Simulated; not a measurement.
# PPd3: one candidate structure, part 3 of 4

Where does PPd3 go from the start given, random cell with space group P6mm (No. 183)?

DFT PBE, scalar-relativistic, plane waves, PAW. The steps go on from the part before.

## (4) Full relaxation

input.yaml

```yaml
crystal:
  lattice:
    - [5.2161884974, 0.0, 0.0]
    - [-2.6080942487, 4.5173517497, 0.0]
    - [0.0, 0.0, 2.7068162419]
  atoms:
    - { symbol: P, position: [0.0, 0.0, 0.0] }
    - { symbol: Pd, position: [0.5, 0.0, 0.0] }
    - { symbol: Pd, position: [0.0, 0.5, 0.0] }
    - { symbol: Pd, position: [0.5, 0.5, 0.0] }
basis:
  ecutwfc: 420
kpoints:
  mp_grid: { grid: [12, 12, 18] }
hamiltonian:
  xc: pbe
scf:
  occupations: { method: gaussian, width: 0.1 }
output:
  forces: true
  stress: true
  eigenvalues: true
  write_density: true
  write_potential: true
  elf: true
  volumetric_format: npy
relax:
  adjacent_minimum: "off"
  f_tol: 0.01
  max_steps: 80
  cell: { stress_tol: 0.05 }
```

Launch:

```
> dft run input.yaml --threads 1 --pin off --max-ram 2560MiB --backend cpu --events-out ev --progress --plain --runs-dir out
```

Log:

```text
Warning: RAYON_NUM_THREADS=1 ignored (pool sized by the plan → 1); use --threads N
Engine: dft, x86_64-unknown-linux-gnu
Pseudopotentials: kind: paw
Pseudopotential: P, paw, valence charge 5, recommended cutoff 420 eV (normal), P.paw
Pseudopotential: Pd, paw, valence charge 18, recommended cutoff 420 eV (normal), Pd.paw
Functional definition: PBE
  parameter kappa = 0.804
  parameter beta = 0.06672455060314922
  exchange = pbe_x(kappa = kappa, mu = beta*pi^2/3)
  correlation = pbe_c(beta = beta)
Crystal: 4 atoms, lattice volume = 63.782 Å³
Basis set: ecut = 420 eV, 1251 PW (Γ), exchange–correlation on 72×72×40 points (8 copies of the dense FFT grid, shifted against one another)
Bands: 36, of which v1, the nominal top of the filled ones, is band 30 counted from 1 (29 counted from 0)
Symmetry: 24 space group operations
Space group: P6/mmm (ITA 191), of the structure as read, at distance tolerance 4.0e-5 Å
k-points: 190 of 2592
Non-local potential: P, projectors of the file, l = 0: 2, l = 1: 2, l = 2: 2
Non-local potential: Pd, projectors of the file, l = 0: 2, l = 1: 2, l = 2: 2, l = 3: 1
PAW form: soft (Blöchl's): semilocal exchange-correlation on the pseudo side does not see the compensation charge
PAW one-centre angular grid: P, 110 points (default); XC on 64 Gauss nodes
PAW one-centre angular grid: Pd, 590 points (default); XC on 64 Gauss nodes
Initial density: superposition of atomic densities (neutral atoms: chi_scale 0, normalization atom), corrected by the library's trained network
Initial wavefunctions: pseudopotential atomic-orbital guess
Functional: x = pbe(κ = 0.804, μ = 0.2195149727645171), c = pbe(β = 0.06672455060314922)
SCF iter   1: F=—  HF=-21674.016297 eV  |F-HF|=—  |Δ(HF+E_count)|=         —  Δρ=8.71e-3  dr2=1.52e-2  ethr=1.77e-3  ⟨swp⟩=6.2  Hψ=28334  notcnv=0  defer=2
preconditioner: auto → Kerker (q_TF=auto, 2.693 Å⁻¹)  [metal: Δε(μ)=0.009 eV  Ē_g=7.698 eV  σ=0.100 eV  W_gap=0.05  n_scr=14 (ndim 8)  ℏωp=27.5 eV  f_vac=0.000  D(μ)=2.59/eV (n_scr^D=26)]
SCF iter   2: F=—  HF=-21674.013891 eV  |F-HF|=—  |Δ(HF+E_count)|=   2.41e-3  Δρ=4.39e-3  dr2=4.71e-3  ethr=2.57e-5  ⟨swp⟩=1.7  Hψ=9167  notcnv=0  defer=7
SCF iter   3: F=—  HF=-21674.012919 eV  |F-HF|=—  |Δ(HF+E_count)|=   9.72e-4  Δρ=5.64e-4  dr2=3.04e-4  ethr=7.99e-6  ⟨swp⟩=2.4  Hψ=11627  notcnv=0  defer=7
SCF iter   4: F=—  HF=-21674.012892 eV  |F-HF|=—  |Δ(HF+E_count)|=   2.77e-5  Δρ=1.92e-4  dr2=2.14e-5  ethr=5.15e-7  ⟨swp⟩=2.1  Hψ=8537  notcnv=0  defer=7
SCF iter   5: F=—  HF=-21674.012884 eV  |F-HF|=—  |Δ(HF+E_count)|=   7.97e-6  Δρ=5.11e-5  dr2=2.27e-6  ethr=3.63e-8  ⟨swp⟩=2.0  Hψ=9647  notcnv=0  defer=7
SCF iter   6: F=—  HF=-21674.012883 eV  |F-HF|=—  |Δ(HF+E_count)|=   1.84e-7  Δρ=1.80e-5  dr2=2.10e-7  ethr=3.84e-9  ⟨swp⟩=1.5  Hψ=7134  notcnv=0  defer=7
SCF iter   7: F=-21674.012883 eV  HF=-21674.012883 eV  |F-HF|=7.75e-10  |Δ(HF+E_count)|=   1.30e-8  Δρ=3.80e-6  dr2=9.04e-9  ethr=1.69e-10  ⟨swp⟩=12.4  Hψ=43947  notcnv=0
SCF 1 converged in 7 iterations: F = -21674.012883 eV  dr2 = 9.04e-9
relax step   1: F+E_penalty+E_count = -21674.01288342 eV  Δ(F+E_penalty+E_count) = +0.000e0 eV  max|allowed force component| = 1.673e-29 eV/Å  Δτ_max = 0.0000 Å  P = +0.496 GPa  Ω = 63.782 Å³  (7 SCF iters, dr2 threshold 1.00e-7 eV, accepted)
Crystal: 4 atoms, lattice volume = 63.958 Å³
Basis set: ecut = 420 eV, 1263 PW (Γ), exchange–correlation on 72×72×40 points (8 copies of the dense FFT grid, shifted against one another)
Initial density: handed on by an earlier stage of this run
Initial wavefunctions: those handed on with the density
iter 1 solved again at ethr=6.87e-7 eV; its pass at ethr=3.10e-3 eV (dr2=4.05e-4 eV) is discarded
SCF iter   1: F=—  HF=-21674.013871 eV  |F-HF|=—  |Δ(HF+E_count)|=         —  Δρ=6.36e-4  dr2=3.60e-4  ethr=6.87e-7  ⟨swp⟩=2.4  Hψ=29524  notcnv=0
preconditioner: auto → Kerker (q_TF=auto, 2.692 Å⁻¹)  [metal: Δε(μ)=0.004 eV  Ē_g=7.669 eV  σ=0.100 eV  W_gap=0.02  n_scr=14 (ndim 8)  ℏωp=27.5 eV  f_vac=0.000  D(μ)=2.70/eV (n_scr^D=26)]
SCF iter   2: F=—  HF=-21674.013843 eV  |F-HF|=—  |Δ(HF+E_count)|=   2.74e-5  Δρ=3.53e-4  dr2=1.26e-4  ethr=6.10e-7  ⟨swp⟩=1.0  Hψ=6840  notcnv=0
SCF iter   3: F=—  HF=-21674.013822 eV  |F-HF|=—  |Δ(HF+E_count)|=   2.14e-5  Δρ=6.36e-5  dr2=5.44e-6  ethr=2.14e-7  ⟨swp⟩=1.2  Hψ=6950  notcnv=0
iter 4 did not close the SCF: its close was put off for the readings that it lacked (scf_convergence_deferred on its scf_iter line)
SCF iter   4: F=-21674.013821 eV  HF=-21674.013821 eV  |F-HF|=1.50e-7  |Δ(HF+E_count)|=   1.09e-6  Δρ=2.09e-5  dr2=2.73e-7  ethr=9.23e-9  ⟨swp⟩=2.2  Hψ=9018  notcnv=0
iter 5 did not close the SCF: its close was put off for the readings that it lacked (scf_convergence_deferred on its scf_iter line)
SCF iter   5: F=-21674.013821 eV  HF=-21674.013821 eV  |F-HF|=5.19e-9  |Δ(HF+E_count)|=   5.16e-8  Δρ=5.60e-6  dr2=2.13e-8  ethr=4.63e-10  ⟨swp⟩=2.3  Hψ=10794  notcnv=0
SCF iter   6: F=-21674.013821 eV  HF=-21674.013821 eV  |F-HF|=2.11e-10  |Δ(HF+E_count)|=   1.64e-9  Δρ=1.37e-6  dr2=1.49e-9  ethr=3.60e-11  ⟨swp⟩=7.0  Hψ=41726  notcnv=0
SCF 2 converged in 6 iterations: F = -21674.013821 eV  dr2 = 1.49e-9
  Residual-converged pass: ⟨swp⟩=1.0  Hψ=7605  notcnv=0  max |occ|·‖R‖ = 7.1e-9 eV (tolerance 1.0e-8 eV)  dr2=1.49e-9  dr2_onsite=1.71e-11  max |Δocc| = 1.1e-11
relax step   2: F+E_penalty+E_count = -21674.01382068 eV  Δ(F+E_penalty+E_count) = -9.373e-4 eV  max|allowed force component| = 7.363e-30 eV/Å  Δτ_max = 0.0000 Å  P = -0.046 GPa  Ω = 63.958 Å³  energy of the carried Pulay correction = -8.712e-5 eV  (6 SCF iters, dr2 threshold 4.00e-7 eV, accepted)
Crystal: 4 atoms, lattice volume = 63.907 Å³
iter 1 solved again at ethr=4.92e-8 eV; its pass at ethr=3.10e-3 eV (dr2=2.90e-5 eV) is discarded
SCF iter   1: F=—  HF=-21674.013842 eV  |F-HF|=—  |Δ(HF+E_count)|=         —  Δρ=1.65e-4  dr2=2.74e-5  ethr=4.92e-8  ⟨swp⟩=2.4  Hψ=29262  notcnv=0
preconditioner: auto → Kerker (q_TF=auto, 2.692 Å⁻¹)  [metal: Δε(μ)=0.001 eV  Ē_g=7.669 eV  σ=0.100 eV  W_gap=0.01  n_scr=14 (ndim 8)  ℏωp=27.5 eV  f_vac=0.000  D(μ)=2.71/eV (n_scr^D=26)]
SCF iter   2: F=—  HF=-21674.013848 eV  |F-HF|=—  |Δ(HF+E_count)|=   5.39e-6  Δρ=7.84e-5  dr2=7.17e-6  ethr=4.65e-8  ⟨swp⟩=1.0  Hψ=6840  notcnv=0
SCF iter   3: F=—  HF=-21674.013847 eV  |F-HF|=—  |Δ(HF+E_count)|=   1.01e-6  Δρ=1.84e-5  dr2=4.45e-7  ethr=1.22e-8  ⟨swp⟩=1.3  Hψ=6897  notcnv=0
iter 4 did not close the SCF: its close was put off for the readings that it lacked (scf_convergence_deferred on its scf_iter line)
SCF iter   4: F=-21674.013847 eV  HF=-21674.013847 eV  |F-HF|=1.60e-9  |Δ(HF+E_count)|=   6.31e-8  Δρ=6.48e-6  dr2=1.48e-8  ethr=7.54e-10  ⟨swp⟩=1.8  Hψ=7656  notcnv=0
iter 5 did not close the SCF: its close was put off for the readings that it lacked (scf_convergence_deferred on its scf_iter line)
SCF iter   5: F=-21674.013847 eV  HF=-21674.013847 eV  |F-HF|=1.24e-10  |Δ(HF+E_count)|=   1.96e-9  Δρ=1.32e-6  dr2=1.02e-9  ethr=2.51e-11  ⟨swp⟩=2.3  Hψ=10866  notcnv=0
SCF iter   6: F=-21674.013847 eV  HF=-21674.013847 eV  |F-HF|=3.64e-12  |Δ(HF+E_count)|=  1.49e-10  Δρ=2.44e-7  dr2=3.53e-11  ethr=1.73e-12  ⟨swp⟩=5.8  Hψ=36201  notcnv=0
SCF 3 converged in 6 iterations: F = -21674.013847 eV  dr2 = 3.53e-11
relax step   3: F+E_penalty+E_count = -21674.01384661 eV  Δ(F+E_penalty+E_count) = -2.593e-5 eV  max|allowed force component| = 1.373e-28 eV/Å  Δτ_max = 0.0000 Å  P = +0.040 GPa  Ω = 63.907 Å³  energy of the carried Pulay correction = -7.236e-5 eV  (6 SCF iters, accepted)
Crystal: 4 atoms, lattice volume = 63.929 Å³
iter 1 solved again at ethr=7.25e-9 eV; its pass at ethr=3.10e-3 eV (dr2=4.27e-6 eV) is discarded
SCF iter   1: F=—  HF=-21674.013836 eV  |F-HF|=—  |Δ(HF+E_count)|=         —  Δρ=6.28e-5  dr2=4.55e-6  ethr=7.25e-9  ⟨swp⟩=2.1  Hψ=29198  notcnv=0
preconditioner: auto → Kerker (q_TF=auto, 2.692 Å⁻¹)  [metal: Δε(μ)=0.006 eV  Ē_g=7.669 eV  σ=0.100 eV  W_gap=0.03  n_scr=14 (ndim 8)  ℏωp=27.5 eV  f_vac=0.000  D(μ)=2.70/eV (n_scr^D=26)]
SCF iter   2: F=—  HF=-21674.013844 eV  |F-HF|=—  |Δ(HF+E_count)|=   7.86e-6  Δρ=3.01e-5  dr2=1.26e-6  ethr=7.25e-9  ⟨swp⟩=1.0  Hψ=6840  notcnv=0
SCF iter   3: F=—  HF=-21674.013844 eV  |F-HF|=—  |Δ(HF+E_count)|=   1.79e-7  Δρ=7.11e-6  dr2=7.29e-8  ethr=2.13e-9  ⟨swp⟩=1.2  Hψ=6884  notcnv=0
iter 4 did not close the SCF: its close was put off for the readings that it lacked (scf_convergence_deferred on its scf_iter line)
SCF iter   4: F=-21674.013844 eV  HF=-21674.013844 eV  |F-HF|=1.09e-10  |Δ(HF+E_count)|=   1.07e-8  Δρ=2.46e-6  dr2=2.18e-9  ethr=1.23e-10  ⟨swp⟩=1.7  Hψ=7155  notcnv=0
iter 5 did not close the SCF: its close was put off for the readings that it lacked (scf_convergence_deferred on its scf_iter line)
SCF iter   5: F=-21674.013844 eV  HF=-21674.013844 eV  |F-HF|=7.28e-12  |Δ(HF+E_count)|=  2.33e-10  Δρ=5.06e-7  dr2=1.42e-10  ethr=3.70e-12  ⟨swp⟩=2.2  Hψ=10470  notcnv=0
SCF iter   6: F=-21674.013844 eV  HF=-21674.013844 eV  |F-HF|=7.28e-12  |Δ(HF+E_count)|=  2.91e-11  Δρ=9.31e-8  dr2=5.35e-12  ethr=1.00e-12  ⟨swp⟩=5.9  Hψ=33906  notcnv=0
SCF 4 converged in 6 iterations: F = -21674.013844 eV  dr2 = 5.35e-12
relax step   4: F+E_penalty+E_count = -21674.01384384 eV  Δ(F+E_penalty+E_count) = +2.774e-6 eV  max|allowed force component| = 1.262e-29 eV/Å  Δτ_max = 0.0000 Å  P = -0.000 GPa  Ω = 63.929 Å³  energy of the carried Pulay correction = -7.912e-5 eV  (6 SCF iters, accepted)
Initial wavefunctions: pseudopotential atomic-orbital guess (no wavefunctions were taken with the density)
iter 1 solved again at ethr=7.80e-8 eV; its pass at ethr=3.10e-3 eV (dr2=4.60e-5 eV) is discarded
SCF iter   1: F=—  HF=-21674.013881 eV  |F-HF|=—  |Δ(HF+E_count)|=         —  Δρ=1.08e-4  dr2=1.66e-7  ethr=7.80e-8  ⟨swp⟩=3.4  Hψ=46062  notcnv=0
preconditioner: auto → Kerker (q_TF=auto, 2.692 Å⁻¹)  [metal: Δε(μ)=0.005 eV  Ē_g=7.668 eV  σ=0.100 eV  W_gap=0.03  n_scr=14 (ndim 8)  ℏωp=27.5 eV  f_vac=0.000  D(μ)=2.70/eV (n_scr^D=26)]
SCF iter   2: F=—  HF=-21674.013915 eV  |F-HF|=—  |Δ(HF+E_count)|=   3.37e-5  Δρ=5.51e-5  dr2=4.25e-8  ethr=2.82e-10  ⟨swp⟩=2.0  Hψ=8773  notcnv=0
SCF iter   3: F=—  HF=-21674.013923 eV  |F-HF|=—  |Δ(HF+E_count)|=   8.11e-6  Δρ=7.93e-7  dr2=4.42e-11  ethr=7.20e-11  ⟨swp⟩=1.1  Hψ=6861  notcnv=0
iter 4 did not close the SCF: its close was put off for the readings that it lacked (scf_convergence_deferred on its scf_iter line)
SCF iter   4: F=-21674.013923 eV  HF=-21674.013923 eV  |F-HF|=3.64e-12  |Δ(HF+E_count)|=   1.28e-9  Δρ=1.36e-7  dr2=5.33e-12  ethr=1.00e-12  ⟨swp⟩=1.8  Hψ=8130  notcnv=0
iter 5 did not close the SCF: its close was put off for the readings that it lacked (scf_convergence_deferred on its scf_iter line)
SCF iter   5: F=-21674.013923 eV  HF=-21674.013923 eV  |F-HF|=3.64e-12  |Δ(HF+E_count)|=  7.28e-12  Δρ=2.55e-8  dr2=4.75e-13  ethr=1.00e-12  ⟨swp⟩=1.1  Hψ=6859  notcnv=0
iter 6 did not close the SCF: its close was put off for the readings that it lacked (scf_convergence_deferred on its scf_iter line)
SCF iter   6: F=-21674.013923 eV  HF=-21674.013923 eV  |F-HF|=0.00e0  |Δ(HF+E_count)|=  7.28e-12  Δρ=5.83e-9  dr2=1.89e-14  ethr=1.00e-12  ⟨swp⟩=1.2  Hψ=6878  notcnv=0
iter 7 did not close the SCF: its close was put off for the readings that it lacked (scf_convergence_deferred on its scf_iter line)
SCF iter   7: F=-21674.013923 eV  HF=-21674.013923 eV  |F-HF|=3.64e-12  |Δ(HF+E_count)|=    0.00e0  Δρ=1.39e-9  dr2=1.19e-15  ethr=1.00e-12  ⟨swp⟩=1.1  Hψ=6871  notcnv=0
SCF iter   8: F=-21674.013923 eV  HF=-21674.013923 eV  |F-HF|=0.00e0  |Δ(HF+E_count)|=    0.00e0  Δρ=4.43e-10  dr2=1.85e-16  ethr=1.00e-12  ⟨swp⟩=3.8  Hψ=21514  notcnv=0
SCF 5 converged in 8 iterations: F = -21674.013923 eV  dr2 = 1.85e-16
relax step   5: F+E_penalty+E_count = -21674.01392277 eV  Δ(F+E_penalty+E_count) = -7.894e-5 eV  max|allowed force component| = 1.446e-29 eV/Å  Δτ_max = 0.0000 Å  P = -0.002 GPa  Ω = 63.929 Å³  stress off target by 2.90e-3 GPa  SCF on the basis re-selected at this cell (its energy is not comparable with the rows above)  (8 SCF iters)
basis re-selected at this cell: Δ(F+E_penalty+E_count) = -7.894e-5 eV, ΔP = -0.002 GPa vs the last step (what re-selecting the basis moved, of the pressure what is left beyond the Pulay correction that the steps carried, after the strain that the cell walked since its last selection, with what the two solves' SCF thresholds leave and, on support functions, any second-order correction that the steps lacked; it is no measure of the basis error at this ecutwfc). This SCF's stress stands 2.90e-3 GPa from its target on what of the cell is left free (relax.cell.stress_tol is 5.00e-2 GPa) and its largest allowed force component is 1.45e-29 eV/Å (relax.f_tol is 1.00e-2 eV/Å): within both
SCF converged after 8 iterations
Free energy (F): -21674.013923 eV
Harris-Foulkes:  -21674.013923 eV  (|F-HF|=0.00e0)
Internal energy: -21674.000400 eV  (E = F + TS)
E sigma→0 (E₀):  -21674.007161 eV
Entropy (-TS):   -0.013523 eV (-3.381 meV/atom)
Fermi energy:    15.990888 eV
--- Per-component energies (eV) ---
  E_band       = -579.125855
  E_kinetic    = 1611.903172
  E_local      = -6964.210722  (includes V_loc(G=0)·N_el)
  E_nonlocal   = 684.756867
  E_hartree    = 2890.549912
  E_xc         = -566.917083
  E_vxc        = -694.956062  (∫ρ·V_xc dr)
  E_paw        = -11820.981532  (= ΣΔE_a)
  E_vpaw       = -997.719506  (= ΣTr[D̂ρ^β])
  E_aug_tail   = 0.000572  (compensation charges beyond the density's cutoff)
  E_ewald      = -7509.101586
  E_smearing   = -0.013523  (= −TS)
  E_closure    = 0.000000  (closes the sum)
  Σ components = -21674.013923   (vs F -21674.013923, Δ=0.00e0)
--- Forces (eV/Å), atoms counted from 1 ---
  atom   1  P      0.00000000    -0.00000000     0.00000000
  atom   2  Pd     0.00000000    -0.00000000     0.00000000
  atom   3  Pd     0.00000000     0.00000000     0.00000000
  atom   4  Pd    -0.00000000    -0.00000000     0.00000000
  max |Σ_I F_I| component: 4.31e-29 eV/Å
--- Stress (GPa, compression-positive) ---
       -0.002905       0.000000      -0.000000
        0.000000      -0.002905       0.000000
       -0.000000       0.000000      -0.000273
  P = ⅓ Tr σ = -0.0020 GPa (-0.020 kbar)
--- Band table (eV; the first three rows and the last of 190) ---
  k-point 0: bands = ["-68.3422", "-68.2874", "-68.2874", "-34.3935", "-34.2989", "-34.2989", "-34.0669", "-33.9122", "-33.9122", "-33.7445", "-33.6961", "-33.6961", "3.6235", "9.9901", "11.1483", "11.1483", "11.2812", "12.2840", "12.2840", "12.3371", "12.3371", "13.5832", "14.1124", "14.1124", "14.1336", "14.1336", "15.0445", "15.2561", "15.5950", "15.5950", "16.2492", "17.1313", "20.7392", "21.4758", "21.4758", "25.7104"]
  k-point 1: bands = ["-68.3415", "-68.2867", "-68.2867", "-34.3926", "-34.2980", "-34.2980", "-34.0663", "-33.9116", "-33.9116", "-33.7527", "-33.7039", "-33.7039", "3.6759", "10.0240", "11.1633", "11.1633", "11.3498", "12.2840", "12.2840", "12.4312", "12.4312", "13.4246", "14.1159", "14.1159", "14.1206", "14.1206", "15.0611", "15.2115", "15.5573", "15.5573", "16.2515", "17.3308", "20.2633", "21.4879", "21.4879", "25.8038"]
  k-point 2: bands = ["-68.3395", "-68.2848", "-68.2848", "-34.3900", "-34.2957", "-34.2957", "-34.0644", "-33.9098", "-33.9098", "-33.7763", "-33.7263", "-33.7263", "3.8317", "10.1162", "11.2062", "11.2062", "11.5537", "12.2749", "12.2749", "12.7085", "12.7085", "13.0367", "14.0796", "14.0796", "14.1451", "14.1451", "15.0855", "15.1093", "15.4507", "15.4507", "16.2581", "17.8406", "19.1900", "21.5246", "21.5246", "26.0561"]
  k-point 189: bands = ["-68.2918", "-68.2918", "-68.2647", "-34.2267", "-34.2066", "-34.2066", "-34.0820", "-34.0820", "-33.9826", "-33.9826", "-33.9520", "-33.9389", "7.1154", "10.0477", "11.3116", "11.3116", "11.8740", "11.8740", "12.3087", "12.6329", "12.6329", "12.8952", "12.8952", "14.0302", "14.1739", "14.4681", "14.4681", "14.9560", "16.0862", "18.0219", "18.0219", "18.8390", "18.8390", "22.2867", "22.2867", "23.7593"]
--- Relaxed structure (4 steps of the walk, 4 accepted, 1 SCFs on fresh bases) ---
  F+E_penalty+E_count = -21674.01392277 eV   max|allowed force component| = 1.446e-29 eV/Å   (the final SCF, on the basis selected at the relaxed cell)
  cell:  # Å, volume = 63.9286 Å³
    - [5.228502397282634, 0.0, 0.0]
    - [-2.614251198641317, 4.5280158997946, 0.0]
    - [0.0, 0.0, 2.70028790489856]
  atoms:
    - { symbol: P, position: [-6.872864826194598e-36, 5.507938825910991e-37, 0.0] }
    - { symbol: Pd, position: [0.5, 4.432372818961443e-37, 0.0] }
    - { symbol: Pd, position: [-2.7755575615628914e-17, 0.49999999999999994, 0.0] }
    - { symbol: Pd, position: [0.5, 0.49999999999999994, 0.0] }
```

Run time: 3.4 min. Hardware: 1 thread of Intel Xeon Platinum 8259CL at 2.50GHz (Skylake/Cascade Lake), shared host; peak memory 0.64 GiB.

Step by step:

| step | E - E(step 1) (eV/cell) | largest force component (eV/Å) | pressure (GPa) | volume (Å³) |
| --- | --- | --- | --- | --- |
| 1 | 0.0000 | 0.0000 | 0.50 | 63.78 |
| 2 | -0.0009 | 0.0000 | -0.05 | 63.96 |
| 3 | -0.0010 | 0.0000 | 0.04 | 63.91 |
| 4 | -0.0010 | 0.0000 | 0.00 | 63.93 |
| 5 | -0.0010 | 0.0000 | 0.00 | 63.93 |

Step 1 is the start. Step 5 repeats the geometry before it on a plane-wave basis chosen anew for that cell, so its energy need not be comparable with the rows above.

|  | before | after | change |
| --- | --- | --- | --- |
| a (Å) | 5.216 | 5.229 | +0.2 % |
| b (Å) | 5.216 | 5.229 | +0.2 % |
| c (Å) | 2.707 | 2.700 | -0.2 % |
| volume (Å³/atom) | 15.95 | 15.98 | +0.2 % |
| shortest distance (Å) | 2.608 | 2.614 | +0.2 % |
| space group (0.01 Å) | P6/mmm | P6/mmm | same |

The run keeps the 24 symmetry operations of the start, so it could not have lowered the symmetry.

Density in a lattice plane of the grid's cell (edges 5.23 and 5.23 Å, at 0.000 of the third edge), which holds P and Pd.

Values in e/Å³, 12 rows by 12 columns:
```
 0.44  0.64  0.39  0.43  2.41  9.20  9.23  2.78  0.42  0.38  0.65  0.46
 0.58  0.39  0.29  0.42  1.29  2.71  1.52  0.45  0.28  0.38  0.58  0.65
 0.38  0.43  0.42  0.38  0.44  0.45  0.40  0.43  0.42  0.37  0.38  0.38
 1.26  2.41  1.29  0.44  0.28  0.44  1.29  2.41  1.26  0.42  0.28  0.42
 9.43  9.20  2.71  0.45  0.44  2.84  9.15  9.23  2.41  0.43  0.45  2.78
13.74  9.23  1.52  0.40  1.29  9.15 13.59  9.15  1.29  0.40  1.52  9.23
 9.43  2.78  0.45  0.43  2.41  9.23  9.15  2.84  0.44  0.45  2.71  9.20
 1.26  0.42  0.28  0.42  1.26  2.41  1.29  0.44  0.28  0.44  1.29  2.41
 0.38  0.38  0.38  0.37  0.42  0.43  0.40  0.45  0.44  0.38  0.42  0.43
 0.58  0.65  0.58  0.38  0.28  0.45  1.52  2.71  1.29  0.42  0.29  0.39
 0.44  0.46  0.65  0.38  0.42  2.78  9.23  9.20  2.41  0.43  0.39  0.64
 0.03  0.44  0.58  0.38  1.26  9.43 13.74  9.43  1.26  0.38  0.58  0.44
```
Columns run along the first of these edges and rows up along the second, over one cell in 12 and 12 even steps from the bottom left corner. Atoms in the plane (fractional): P at (1.00, 0.00), Pd at (0.50, 0.00), Pd at (0.00, 0.50), Pd at (0.50, 0.50).

ELF in the same plane.

Ten even steps from ' ' (0.01) to '@' (0.81):
```
  ::##@@%%++::--++**++====++++==::--++%%@@**..  
++%%@@%%**--::--++********++==::::==##@@@@##==--
@@@@%%**==::::--==++**++++--::::--++##@@@@@@@@@@
%%**==--::::::::--====----::::::--==**##@@@@@@@@
==--::::::::::::::::::::::::::::::::==++**##**++
::--------::::::::::::::::--------::::--====--::
++++++++==--::::::::::--==++++++==--::::--::::--
********++--::::::--==****++****++--::::::::==++
====++**++--::::::==**++====++**++--::::::==++++
::==++++==::::::==++++==--==++++==::::::==++++==
==++++==::::::--++**++====++**==::::::--++**++==
**++==::::::::--++****++****==--::::::--++******
++--::::--::::--==++++++==--::::::::::--==++++++
::::--====--::::--------::::::::::::::::--------
==++**##**++==::::::::::::::::::::::::::::::::--
%%@@@@@@@@##**==--::::::----====--::::::::--==**
@@@@@@@@@@@@##++--::::--++++**++==--::::==**%%@@
++--==##@@@@##==::::==++********++--::--**%%@@%%
    ..**@@%%++--::==++++====++**++--::++%%@@##::
    ::%%@@##==::==**++==::==++**==::==##@@%%::  
```
Columns run along the first of these edges and rows up along the second, over one cell in 24 and 20 even steps from the bottom left corner. Atoms in the plane (fractional): P at (1.00, 0.00), Pd at (0.50, 0.00), Pd at (0.00, 0.50), Pd at (0.50, 0.50).

Both are smooth fields of the valence electrons: close to the nuclei they are not physical.

The highest ELF values outside the cores: 0.85 in the shell around P, 0.8 Å from P.

(Continued in part 4 of 4.)
